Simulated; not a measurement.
# PaTe (CsCl type): from the first guess to the electronic structure, part 3 of 3

Task: find the zero-pressure cell of PaTe (CsCl type) and describe its electrons. This structure was made by substitution into a known type, so it needn't be the compound's stable form.

DFT PBEsol, scalar-relativistic, plane waves, PAW. The steps go on from the part before.

### Step 12. Bands and density of states at the final cell

File input.yaml:

```yaml
crystal:
  lattice:
    - [3.6725634819, 0.0, 0.0]
    - [0.0, 3.6725634819, 0.0]
    - [0.0, 0.0, 3.6725634819]
  atoms:
    - { symbol: Pa, position: [0.0, 0.0, 0.0], spin: 0.05 }
    - { symbol: Te, position: [0.5, 0.5, 0.5] }
basis:
  ecutwfc: 420
  ecutrho_ratio: 4
kpoints:
  mp_grid: { grid: [8, 8, 8] }
  band_path:
    path:
      - [[0.0, 0.0, 0.0], [0.0, 0.5, 0.0], [0.5, 0.5, 0.0], [0.0, 0.0, 0.0], [0.5, 0.5, 0.5], [0.0, 0.5, 0.0]]
      - [[0.5, 0.5, 0.5], [0.5, 0.5, 0.0]]
    npoints: 14
hamiltonian:
  xc: pbesol
scf:
  occupations: { method: gaussian, width: 0.05 }
  lower_state_search: "off"
  n_extra_bands: 17
output:
  forces: true
  stress: true
  eigenvalues: true
  populations: true
  hubbard: { sites: [{ species: Pa, l: f }] }
  dos: { projected: true, de: 0.02, nscf_kmesh: { grid: [12, 12, 12] } }
  bader: false
  write_density: true
  write_potential: true
  elf: true
  volumetric_format: npy
magnetization:
  spin_polarized: true
checkpoint:
  read: start.run
  write: ck
  compress: false
  write_wavefunctions: false
  write_every: 100000
```

It reads its starting density from start.run, saved by an earlier run on this cell.

Run with:

```
dft run input.yaml --threads 4 --pin off --max-ram 4096MiB --backend cpu --events-out ev --progress --plain --runs-dir out
```

Output:

```text
Warning: RAYON_NUM_THREADS=4 ignored (pool sized by the plan → 4); use --threads N
Pa: projections on atomic orbitals take those of the free atom [Xe 4f14 5d10] 5f2 6s2 6p6 6d1 7s2, of charge +0.00 (hamiltonian.pseudopotentials.projection_atoms); the dataset's partial waves leave at most 6.5e-5 of an orbital's norm unspanned inside its sphere
scf.n_extra_bands = 17 over 15 filled bands (N_el = 29.0): the run solves 32 bands
Engine: dft, aarch64-unknown-linux-gnu
Pseudopotentials: kind: paw
Pseudopotential: Pa, paw, valence charge 13, recommended cutoff 420 eV (normal), Pa.paw
Pseudopotential: Te, paw, valence charge 16, recommended cutoff 420 eV (normal), Te.paw
Functional definition: PBEsol
  exchange = pbesol_x
  correlation = pbesol_c
Crystal: 2 atoms, lattice volume = 49.535 Å³
Basis set: ecut = 420 eV, 949 PW (Γ), exchange–correlation on 50×50×50 points (8 copies of the dense FFT grid, shifted against one another)
Bands: 32, of which v1, the nominal top of the filled ones, is band 15 counted from 1 (14 counted from 0)
Symmetry: 48 space group operations
Space group: Pm-3m (ITA 221), of the structure as read, at distance tolerance 3.7e-5 Å
Magnetic group: BNS 221.92 (UNI 1594), of the structure as read, at distance tolerance 3.7e-5 Å
k-points: 35 of 512
Non-local potential: Pa, projectors of the file, l = 0: 3, l = 1: 2, l = 2: 2, l = 3: 3
Non-local potential: Te, projectors of the file, l = 0: 2, l = 1: 2, l = 2: 2, l = 3: 2
PAW form: soft (Blöchl's): semilocal exchange-correlation on the pseudo side does not see the compensation charge
PAW frozen core: Pa, regenerated for the run's functional, and the local potential with it (the file was generated under x = pbe(κ = 0.804, μ = 0.2195149727645171), c = pbe(β = 0.06672455060314922))
PAW frozen core: Te, regenerated for the run's functional, and the local potential with it (the file was generated under x = pbe(κ = 0.804, μ = 0.2195149727645171), c = pbe(β = 0.06672455060314922))
PAW one-centre angular grid: Pa, 590 points (default); XC on 64 Gauss nodes
PAW one-centre angular grid: Te, 590 points (default); XC on 64 Gauss nodes
Initial density: read from a saved state, or passed on in memory by an earlier SCF of this step, an earlier step, the calling program or the single point that the run made first
Stability of the state it starts from, as read at its close in the collinear treatment: not read negative (Ritz values of 1 − χ₀K, real part plus size of imaginary part, from 0.68 to 0.75, by its mixing steps under the symmetry group of the SCF that read it); its run was given moments
Starting moments: Σ|m| = 0.05 μB on 1 of 2 sites; this step starts from the density that it was given
Initial wavefunctions: pseudopotential atomic-orbital guess
Functional: x = pbesol(κ = 0.804, μ = 0.12345679012345678), c = pbesol(β = 0.046)
iter 1 solved again at ethr=1.92e-7 eV; its pass at ethr=3.10e-3 eV (dr2=5.56e-5 eV) is discarded
SCF iter   1: F=—  HF=-20369.726825 eV  |F-HF|=—  |Δ(HF+E_count)|=         —  Δρ=1.08e-6 (↑8.65e-7 ↓1.08e-6)  dr2=1.67e-9  dr2_m=2.16e-11  M=-0.000 μB ∫|m|=0.000 μB  β_m=0.30  ethr=1.92e-7  ⟨swp⟩=3.1  Hψ=17014  notcnv=0
eigensolver tolerance schedule: the retry pair's looser diagonalisation over-reported the residual by 33303.65 of it (diagonalisation noise at an unbounded share of the residual, at the tolerance the schedule requests for it); recorded, not acted on — ethr = c·dr2/N_el stays at c = 1.0e-1
preconditioner: auto → Resta (q_TF=auto, 2.495 Å⁻¹)  ε∞=3.0  [insulator: Δε(μ)=0.053 eV  Ē_g=15.271 eV  σ=0.050 eV  W_gap=0.53  n_scr=18 (ndim 8)  ℏωp=21.8 eV  f_vac=0.000  D(μ)=2.43/eV (n_scr^D=26)  ε∞_Penn≈3.0]
spin=Collinear: Resta preconditioning applied to the charge; magnetization (m = ρ↑ − ρ↓) channel mixes plain (no charge-response kernel on spin).
SCF iter   2: F=-20369.726825 eV  HF=-20369.726825 eV  |F-HF|=1.89e-10  |Δ(HF+E_count)|=   1.64e-8  Δρ=4.75e-7 (↑3.14e-7 ↓4.75e-7)  dr2=2.03e-10  dr2_m=1.69e-11  M=-0.000 μB ∫|m|=0.000 μB  ethr=5.76e-12  ⟨swp⟩=11.0  Hψ=13389  notcnv=0
WARN: the starting moments were not kept: the SCF closed with an absolute magnetisation of 1.1e-5 μB, where they sum to 0.05 μB in size (1 site). That is at most 0.1 of that sum. Measured as dr2_m measures the in/out step, that magnetisation stands 2.6e-11 eV from none, at or under the dr2_threshold of 1.0e-7 eV: it is no larger than a step whose dr2_m would equal this threshold. The system may hold no moment; this SCF shows only that its start led to no more than that. This SCF took its magnetisation from a saved state (the deck's checkpoint.read, a session's seed or a resume), or from the single point or search that the run made first, and not from the starting moments. Where the run's atoms have moved since that state, how it is taken is a key of its own (checkpoint.density_extrapolation: follow_atoms, where typed, takes the whole of its magnetisation to them with its atoms, but for some exceptions; the density_extrapolation keyword of a session's seed is the same key). To be rid of a resumed run's state, run its deck in a fresh run directory. To be rid of the state of a single point that the run made first, give starting moments in the input or, where a deck that gives them still makes one, type scf.lower_state_search: off. To try another start, run it without that state.
SCF 1 converged in 2 iterations: F = -20369.726825 eV  dr2 = 2.03e-10
NSCF: frozen V_eff on 86 k-points
NSCF: frozen V_eff on 84 k-points
SCF converged after 2 iterations
Magnetization: -0.0000 μB (14.5000 up, 14.5000 down)
Absolute magnetization: 0.0000 μB (∫|ρ↑−ρ↓|, with the PAW one-centre terms)
Spin contamination: 0.0000 ħ² per cell (⟨S²⟩ above its minimum at these occupations)
Per-site moments (μB) at R_I (Å): [(-7.721680464211942e-6, 1.311969974838778), (8.139077250091254e-7, 1.311969974838778)]
Free energy (F): -20369.726825 eV
Harris-Foulkes:  -20369.726825 eV  (|F-HF|=1.89e-10)
Internal energy: -20369.723787 eV  (E = F + TS)
E sigma→0 (E₀):  -20369.725306 eV
Entropy (-TS):   -0.003037 eV (-1.519 meV/atom)
Fermi energy:    17.504225 eV
--- Per-component energies (eV) ---
  E_band       = -115.302043
  E_kinetic    = 432.588638
  E_local      = -1225.543248  (includes V_loc(G=0)·N_el)
  E_nonlocal   = -114.268162
  E_hartree    = 781.297044
  E_xc         = -359.067328
  E_vxc        = -285.309811  (∫ρ·V_xc dr)
  E_paw        = -16867.257848  (= ΣΔE_a)
  E_vpaw       = -485.363147  (= ΣTr[D̂ρ^β])
  E_aug_tail   = -0.000170  (compensation charges beyond the density's cutoff)
  E_ewald      = -3018.005291
  E_core_change = 0.532578  (= ΣΔE_core)
  E_smearing   = -0.003037  (= −TS)
  E_closure    = 0.000000  (closes the sum)
  Σ components = -20369.726825   (vs F -20369.726825, Δ=0.00e0)
--- Forces (eV/Å), atoms counted from 1 ---
  atom   1  Pa    -0.00000000     0.00000000     0.00000000
  atom   2  Te    -0.00000000     0.00000000     0.00000000
  max |Σ_I F_I| component: 1.84e-30 eV/Å
--- Stress (GPa, compression-positive) ---
        0.000009      -0.000000       0.000000
       -0.000000       0.000009      -0.000000
        0.000000       0.000000       0.000009
  P = ⅓ Tr σ = 0.0000 GPa (0.000 kbar)
--- Band table (eV; the first three rows and the last of 70) ---
  k-point 0 ↑: bands = ["-24.7767", "-19.9712", "-19.9712", "-19.9712", "-19.9678", "-19.9678", "-0.9897", "-0.9897", "-0.9897", "3.9250", "15.2603", "15.2603", "15.5742", "15.5742", "15.5742", "17.8504", "17.8504", "17.8504", "18.2298", "19.5626", "19.5626", "19.5626", "20.2010", "21.1929", "21.1929", "21.1929", "26.4328", "26.4328", "30.0165", "30.0165", "30.0165", "33.1184"]
  k-point 1 ↑: bands = ["-24.7702", "-19.9719", "-19.9719", "-19.9712", "-19.9677", "-19.9659", "-1.2071", "-0.9692", "-0.9692", "4.2120", "14.2366", "15.3589", "15.4414", "15.4414", "16.1008", "17.7824", "17.8607", "17.8607", "18.1970", "19.2284", "19.2284", "19.4605", "21.2720", "21.2775", "21.7043", "21.7043", "25.6225", "26.8903", "30.3812", "30.3812", "31.1776", "31.1776"]
  k-point 2 ↑: bands = ["-24.7546", "-19.9733", "-19.9733", "-19.9711", "-19.9676", "-19.9613", "-1.6655", "-0.9191", "-0.9191", "4.9004", "12.5788", "15.1004", "15.1004", "15.6397", "16.9869", "17.5734", "17.8930", "17.8930", "18.1227", "18.8522", "18.8522", "19.9158", "21.4631", "22.5771", "22.5771", "22.7548", "24.4164", "28.4322", "28.9242", "28.9242", "30.0920", "31.8714"]
  k-point 34 ↓: bands = ["-24.6492", "-19.9794", "-19.9794", "-19.9794", "-19.9477", "-19.9477", "-1.6093", "-1.6093", "-1.6093", "6.3859", "11.2108", "11.2108", "11.2108", "18.0403", "18.0403", "18.0403", "18.4873", "18.4873", "18.4873", "18.6129", "22.6919", "22.6919", "22.6919", "24.6353", "24.6353", "25.6162", "25.6162", "25.6162", "26.0093", "33.0123", "33.0123", "33.0123"]
--- Löwdin populations: 2 sites ---
  site symbol       q [e]    m [muB]
     0     Pa     13.6520    -0.0000
     1     Te     15.2833     0.0000
  spilling = 0.002230 (of n_electrons = 29.000000)
--- Occupation matrices: 1 shell (Löwdin-built; ε = 2.00e-2, provisional) ---
  Pa0 f_5F: site group Oh (m-3m)
  Pa0 f_5F up     Tr n = 0.8542  λ = 0.079 0.079 0.079 0.135 0.161 0.161 0.161  [3× z(x2-y2) 0.33 (T2u 1.00) T2u(1.00) | xyz 1.00 (A2u 1.00) A2u(1.00) | 3× z3 0.33 (T1u 1.00) T1u(1.00)]
  Pa0 f_5F dn     Tr n = 0.8542  λ = 0.079 0.079 0.079 0.135 0.161 0.161 0.161  [3× z(x2-y2) 0.33 (T2u 1.00) T2u(1.00) | xyz 1.00 (A2u 1.00) A2u(1.00) | 3× z3 0.33 (T1u 1.00) T1u(1.00)]
  Tr n, λ and their labels are of the run-group-symmetrised matrices; stabiliser: 96 of 96 elements of G0×{1,Θ} (closed), max defect 4.3e-6 at τ = 4.2e-3
```

Wall time 5.9 s (4 threads of Arm Neoverse V2, shared host); peak memory 0.44 GiB.

Result: volume 24.767 Å³/atom, pressure 0.00 GPa, no gap, no moment left.

Band energies at the corners of the path (eV from the Fermi level), the three nearest on each side:

```csv
point,filled,empty
Γ ↑,-1.93 -1.93 -1.93,0.35 0.35 0.35
X ↑,-2.90 -1.16 -0.54,0.27 0.44 0.44
M ↑,-4.15 -1.96 -1.89,0.37 0.37 0.96
R ↑,-6.29 -6.29 -6.29,0.54 0.54 0.54
Γ ↓,-1.93 -1.93 -1.93,0.35 0.35 0.35
X ↓,-2.90 -1.16 -0.54,0.27 0.44 0.44
M ↓,-4.15 -1.96 -1.89,0.37 0.37 0.96
R ↓,-6.29 -6.29 -6.29,0.54 0.54 0.54
```

Bands that cross the Fermi level on the path (counted from 0), with the number of crossings: 13 ↑: 3, 14 ↑: 4, 15 ↑: 4, 13 ↓: 3, 14 ↓: 4, 15 ↓: 4.

The density of states, summed over windows 1 eV wide (Fermi level at zero):

```csv
from,to,up,down,Pa 5f,Pa 6d,Te 5p
-7,-6,0.11,0.11,0.00,0.06,0.12
-6,-5,0.81,0.81,0.05,0.47,0.89
-5,-4,0.63,0.63,0.08,0.31,0.75
-4,-3,0.63,0.63,0.12,0.30,0.76
-3,-2,0.80,0.80,0.22,0.35,0.98
-2,-1,0.27,0.27,0.07,0.38,0.05
-1,0,1.10,1.10,0.93,1.05,0.06
0,1,4.41,4.41,7.92,0.63,0.12
1,2,2.34,2.34,3.73,0.61,0.18
2,3,1.18,1.18,0.47,1.38,0.14
3,4,0.77,0.77,0.13,0.91,0.14
4,5,0.58,0.58,0.08,0.62,0.29
5,6,0.90,0.90,0.07,0.98,0.50
```

The projection uses the shells of the potentials' files: it has no valence p orbitals on Pa, so such weight is missing from the shares.

The shells' filling, with natural orbitals sorted by occupation:

```csv
shell,channel,electrons,over 0.8,0.2 to 0.8,under 0.2
Pa 5f (atom 1),up,0.85,0,0,7
Pa 5f (atom 1),down,0.85,0,0,7
```

Density in a lattice plane of the grid's cell (edges 3.67 and 3.67 Å, at 0.000 of the third edge), which holds Pa.

Ten even steps from '0' (0.13 e/Å³) to '9' (2.20 e/Å³):
```
999887531000000013578899
998876421000000012467889
888764210000000001246788
776542100000000000124567
554321000000000000012345
222110000000000000001122
111000000000000000000011
000000000000000000000000
000000000000000000000000
000000000000000000000000
000000000000000000000000
000000000000000000000000
111000000000000000000011
222110000000000000001122
554321000000000000012345
776542100000000000124567
888764210000000001246788
998876421000000012467889
999887531000000013578899
999987531000000013578999
```
Columns run along the first of these edges and rows up along the second, over one cell in 24 and 20 even steps from the bottom left corner. Atoms in the plane (fractional): Pa at (0.00, 0.00).

ELF in the same plane.

Ten even steps from '0' (0.01) to '9' (0.78):
```
002589986444544468998520
224789875434443457898742
778888653233333235688887
999886432222322223468899
999764211122222111246799
887542111112221111124578
655422111122222111122455
544322111122222111122344
544332222222222222223344
554433222222222222233445
544332222222222222223344
544322111122222111122344
655422111122222111122455
887542111112221111124578
999764211122222111246799
999886432222322223468899
778888653233333235688887
224789875434443457898742
002589986444544468998520
001489986545554568998410
```
Columns run along the first of these edges and rows up along the second, over one cell in 24 and 20 even steps from the bottom left corner. Atoms in the plane (fractional): Pa at (0.00, 0.00).

Both are smooth fields of the valence electrons: close to the nuclei they are not physical.

The highest ELF values outside the cores: 0.61 beside Te, off the lines to its neighbours, 1.2 Å from Te.

ELF in the plane through atom 1 (Pa) and two of its nearest Te neighbours, 7.2 Å on a side, that atom in the middle and its first bond to the right.

Ten even steps from ' ' (0.01) to '@' (0.77):
```
@@##----**##**++----==**##++::::**@@%%##%%@@%%--::
%%%%--::**##++..    ..++##**::--%%%%::  ::##@@==::
%%%%--::**##++..    ..++##**::==%%%%::  ..##@@==::
%%++::::++##**==----++**##**::--##@@@@##%%@@**::::
==::....--++##******####**==----++##%%%%##++::....
::------::::--++****++--::--==++++==--::::::------
########++--::::::::::====++++======--==**########
**++++******==....==##@@@@@@@@**----++####**++++**
::    --**##++::--##%%++--++@@%%--::**##**--    ::
      ..++##**::==@@%%      %%@@==::**##++..      
::    --**##**::--%%@@++--++%%##--::++##**--    ::
**++++**####++----**@@@@@@@@##==....==******++++**
########**==--======++++====::::::::::--++########
------::::::--==++++==--::--++****++--::::------::
....::++##%%%%##++----==**####******##++--....::==
::::**@@%%##@@@@##--::**##**++----==**##++::::++%%
::==@@##..  ::%%%%==::**##++..    ..++##**::--%%%%
::==@@##::  ::%%%%--::**##++..    ..++##**::--%%%%
::--%%@@%%##%%@@**::::++##**==----++**##**----##@@
```
Atoms in the plane (Å from the middle): Te (-1.1, 3.0), Pa (2.1, 3.0), Te (3.2, 0.0), Te (-3.2, 0.0), Pa (0.0, 0.0), Te (1.1, -3.0), Pa (-2.1, -3.0).

### Step 13. Outcome

This closing draws on all 3 parts. Changes of volume or cell count from the first structure of part 1.

```
                     quantity                                                                      value
                  space group                                                            Pm-3m (No. 221)
            conventional cell  a = 3.673 Å, b = 3.673 Å, c = 3.673 Å, α = 90.00°, β = 90.00°, γ = 90.00°
                       volume                                                             24.767 Å³/atom
                     pressure                                                                   0.00 GPa
                          gap                                                               none (metal)
    states at the Fermi level                                                        5.6 per eV per cell
highest ELF outside the cores                                                  0.61, about 1.2 Å from Te
```

What this shows: From the first run shown, the volume went from 31.24 to 24.77 Å³/atom (-20.7 %) in 9 runs, where the pressure is zero within 0.01 GPa. It comes out metallic; the largest share of the states at the Fermi level is Pa 5f (82 % of the projected weight). Spin–orbit coupling is left out, though the cell holds Pa; in elements this heavy it can shift levels and gaps by tenths of an eV. A run loses the moments it was seeded with; other starts can end magnetic.
